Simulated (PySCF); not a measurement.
# C₆H₆F₃N: runs on many settings, part 2 of 2

PySCF 2.14.0. Atoms count from 0.

### 5 Shielding tensors: B97-D/6-31G* in methanol

The job: settings as JSON, then the geometry in Å.

```
{"job": {"kind": "nmr", "xc": "B97-D", "basis": "6-31G*", "solvent": "methanol", "pop": false, "grid": 3}, "charge": 0, "multiplicity": 1}
C      3.188573     0.319074    -0.770033
N      2.217092     0.205495     0.268260
C      1.179576    -0.474888     0.108470
C      0.169252    -0.583157     1.215688
C     -1.137723    -0.230252     0.724403
C     -2.201218     0.067935     0.255183
C     -3.493684     0.439954    -0.290586
F     -4.371168     0.789786     0.664380
F     -3.404274     1.483716    -1.132371
F     -4.060045    -0.563466    -0.983550
H      4.141211    -0.047077    -0.386164
H      2.923907    -0.228215    -1.684514
H      3.309229     1.377936    -1.000267
H      0.935724    -1.018307    -0.815907
H      0.455563     0.083133     2.031753
H      0.140385    -1.612723     1.586294
```

With the program's defaults for keys left out, this is: GIAO B97-D/6-31G* NMR shielding, non-relativistic, IEF-PCM methanol.

The program printed:

```text
coarse grid: 14560 points
cycle   1  E = -585.8960416186  dE =  1.450e+00  |g| = 1.096e+00  |ddm| = 5.372e+00
cycle   2  E = -585.4366402073  dE =  4.594e-01  |g| = 1.979e+00  |ddm| = 2.673e+00
cycle   3  E = -586.0979162196  dE = -6.613e-01  |g| = 2.764e-01  |ddm| = 1.762e+00
cycle   4  E = -586.1117743173  dE = -1.386e-02  |g| = 1.490e-01  |ddm| = 3.596e-01
cycle   5  E = -586.1169139380  dE = -5.140e-03  |g| = 4.699e-02  |ddm| = 1.509e-01
cycle   6  E = -586.1173604214  dE = -4.465e-04  |g| = 2.329e-02  |ddm| = 5.438e-02
cycle   7  E = -586.1174812379  dE = -1.208e-04  |g| = 4.477e-03  |ddm| = 2.227e-02
cycle   8  E = -586.1174859278  dE = -4.690e-06  |g| = 7.513e-04  |ddm| = 4.891e-03
final grid: 200248 points
cycle   9  E = -586.0602463218  dE = -4.321e-05  |g| = 1.681e-02  |ddm| = 6.514e-02
cycle  10  E = -586.0601624542  dE =  8.387e-05  |g| = 2.827e-02  |ddm| = 3.832e-02
cycle  11  E = -586.0602906084  dE = -1.282e-04  |g| = 2.190e-03  |ddm| = 2.297e-02
cycle  12  E = -586.0602916953  dE = -1.087e-06  |g| = 7.522e-04  |ddm| = 2.360e-03
cycle  13  E = -586.0602918363  dE = -1.409e-07  |g| = 9.694e-05  |ddm| = 6.638e-04
cycle  14  E = -586.0602918370  dE = -7.108e-10  |g| = 7.889e-05  |ddm| = 1.458e-04
cycle  15  E = -586.0602918384  dE = -1.397e-09  |g| = 1.339e-05  |ddm| = 7.753e-05
cycle  16  E = -586.0602918384  dE = -4.752e-11  |g| = 3.183e-06  |ddm| = 1.717e-05
converged SCF energy = -586.0602918384

GIAO shielding tensors (ppm)
atom      isotropic    diamagn.    paramagn.     s11        s22        s33       span
  0 C      144.999     248.955    -103.956    122.035    130.904    182.058     60.023
  1 N      -47.494     320.153    -367.647   -322.926    -70.553    250.996    573.922
  2 C       48.617     257.142    -208.525    -32.320     64.786    113.384    145.704
  3 C      164.190     257.228     -93.038    149.028    162.568    180.974     31.946
  4 C      113.494     263.314    -149.819     40.512     45.410    254.562    214.050
  5 C      129.717     271.942    -142.225     58.857     63.079    267.215    208.358
  6 C       74.975     255.456    -180.480     68.956     77.875     78.095      9.139
  7 F      250.562     462.648    -212.086    169.391    236.972    345.324    175.933
  8 F      249.557     478.257    -228.700    167.817    236.470    344.383    176.566
  9 F      249.927     470.218    -220.291    167.737    236.723    345.321    177.585
 10 H       28.784      28.245       0.539     26.186     27.687     32.479      6.294
 11 H       29.254      30.199      -0.945     27.000     28.275     32.488      5.488
 12 H       28.775      29.671      -0.897     26.326     27.777     32.220      5.894
 13 H       24.720      32.787      -8.067     23.344     24.685     26.130      2.786
 14 H       29.240      31.350      -2.110     25.561     28.842     33.319      7.758
 15 H       28.978      29.364      -0.386     25.023     28.523     33.389      8.366
```

It took 61 s on 1 thread, shared host.

Key values: σ C2 48.6, C6 75.0, C4 113.5, C5 129.7, H13 24.72, H10 28.94 ppm (means over like atoms).

### 6 Shielding tensors: PBE0/6-31G* in chloroform

The job, as its differences from that of step 5:

```diff
@@ -1,2 +1,2 @@
-{"job": {"kind": "nmr", "xc": "B97-D", "basis": "6-31G*", "solvent": "methanol", "pop": false, "grid": 3}, "charge": 0, "multiplicity": 1}
+{"job": {"kind": "nmr", "xc": "PBE0", "basis": "6-31G*", "solvent": "chloroform", "pop": false, "scf": {"level_shift": 0.1}}, "charge": 0, "multiplicity": 1}
 C      3.188573     0.319074    -0.770033
```

Level: GIAO PBE0/6-31G* NMR shielding, non-relativistic, IEF-PCM chloroform.

The program printed:

```text
final grid: 145288 points
cycle   1  E = -585.6217800197  dE =  1.681e+00  |g| = 1.003e+00  |ddm| = 5.183e+00
cycle   2  E = -585.5535859202  dE =  6.819e-02  |g| = 1.258e+00  |ddm| = 1.596e+00
cycle   3  E = -585.8109669345  dE = -2.574e-01  |g| = 1.206e-01  |ddm| = 7.310e-01
cycle   4  E = -585.8136356164  dE = -2.669e-03  |g| = 4.918e-02  |ddm| = 1.569e-01
cycle   5  E = -585.8141587053  dE = -5.231e-04  |g| = 1.286e-02  |ddm| = 4.000e-02
cycle   6  E = -585.8141939389  dE = -3.523e-05  |g| = 3.444e-03  |ddm| = 1.391e-02
cycle   7  E = -585.8141959740  dE = -2.035e-06  |g| = 1.410e-03  |ddm| = 4.028e-03
cycle   8  E = -585.8141963235  dE = -3.495e-07  |g| = 2.391e-04  |ddm| = 1.034e-03
cycle   9  E = -585.8141963356  dE = -1.210e-08  |g| = 4.514e-05  |ddm| = 2.892e-04
cycle  10  E = -585.8141963361  dE = -5.437e-10  |g| = 1.495e-05  |ddm| = 6.410e-05
level shift removed, Fock matrix diagonalised once more
converged SCF energy = -585.8141963361

GIAO shielding tensors (ppm)
atom      isotropic    diamagn.    paramagn.     s11        s22        s33       span
  0 C      150.018     248.235     -98.217    127.104    135.476    187.474     60.370
  1 N      -63.416     320.299    -383.715   -369.561    -82.527    261.841    631.402
  2 C       47.518     256.304    -208.786    -42.501     66.462    118.594    161.095
  3 C      169.388     253.516     -84.129    154.646    167.116    186.402     31.756
  4 C      112.357     267.208    -154.851     37.257     41.374    258.442    221.186
  5 C      129.569     274.508    -144.938     56.258     60.524    271.926    215.668
  6 C       79.972     251.017    -171.044     74.054     82.833     83.030      8.976
  7 F      260.484     462.346    -201.863    178.484    247.514    355.452    176.968
  8 F      259.464     477.301    -217.838    176.880    246.995    354.517    177.637
  9 F      259.906     469.605    -209.699    176.964    247.307    355.446    178.482
 10 H       28.646      28.252       0.394     25.914     27.471     32.552      6.638
 11 H       29.163      29.582      -0.419     26.675     28.261     32.553      5.878
 12 H       28.608      29.258      -0.650     26.047     27.550     32.227      6.180
 13 H       24.561      32.081      -7.520     23.038     24.560     26.085      3.047
 14 H       29.077      30.623      -1.545     25.147     28.587     33.498      8.351
 15 H       29.001      29.108      -0.106     24.877     28.426     33.700      8.823
```

It took 51 s on 1 thread, shared host.

Key values: σ C2 47.5, C6 80.0, C4 112.4, C5 129.6, H13 24.56, H10 28.81 ppm (means over like atoms).

### 7 Run by run: NMR shifts

Isotropic shieldings (ppm) of some atoms, chosen among heavy atoms and hydrogens apart, means over like atoms, with basis size and wall time:

```
                         run    C2     C4     C5    H10    H14      N1     F7  functions     time
                KT2/pcSseg-1  37.8  101.5  113.6  27.95  28.18   -90.5  215.0        200  1.8 min
PBE0/pcSseg-1 in cyclohexane  26.7   91.4  110.2  27.99  28.24  -113.6  234.6        200     84 s
    B97-D/6-31G* in methanol  48.6  113.5  129.7  28.94  29.11   -47.5  250.0        152     61 s
   PBE0/6-31G* in chloroform  47.5  112.4  129.6  28.81  29.04   -63.4  260.0        152     51 s
```

### 8 Outcome

This closing draws on all 2 parts.

```
                                                                quantity                                     value
                                   ¹³C shifts against TMS (KT2/pcSseg-1)  147.8, 123.3, 84.1, 72.0, 50.8, 30.6 ppm
   ¹H shifts against TMS (KT2/pcSseg-1, means over atoms taken as alike)                      7.54, 3.68, 3.44 ppm
                                   ¹⁵N shifts against NH3 (KT2/pcSseg-1)                                 357.0 ppm
¹⁹F shifts against CFCl3 (KT2/pcSseg-1, means over atoms taken as alike)                                 -83.6 ppm
                            largest coupling of the table (BP86/IGLO-II)                  ¹J(C,F) C6–F7, -387.2 Hz
                                            range of the shielding of N1                       -113.6 to -47.5 ppm
```

In words: Single values in the summary come from the first run of each kind that ended normally (KT2/pcSseg-1; BP86/IGLO-II), which need not be the best level. At KT2/pcSseg-1: The widest tensor belongs to N1: span 648 ppm, with a paramagnetic part of -418 ppm. In the run at BP86/IGLO-II, the largest coupling of the table is C6–F7 (mean over like pairs), -387.2 Hz, of which the Fermi-contact term gives -360.7 Hz. Couplings across rotatable bonds belong to this one conformer; where others are populated, the observed values are averages. Density functionals describe couplings to fluorine poorly, F–F couplings above all, so those rows are rough. Across the 4 runs the shielding of N1 moves most, between -113.6 (PBE0/pcSseg-1 in cyclohexane) and -47.5 ppm (B97-D/6-31G* in methanol).
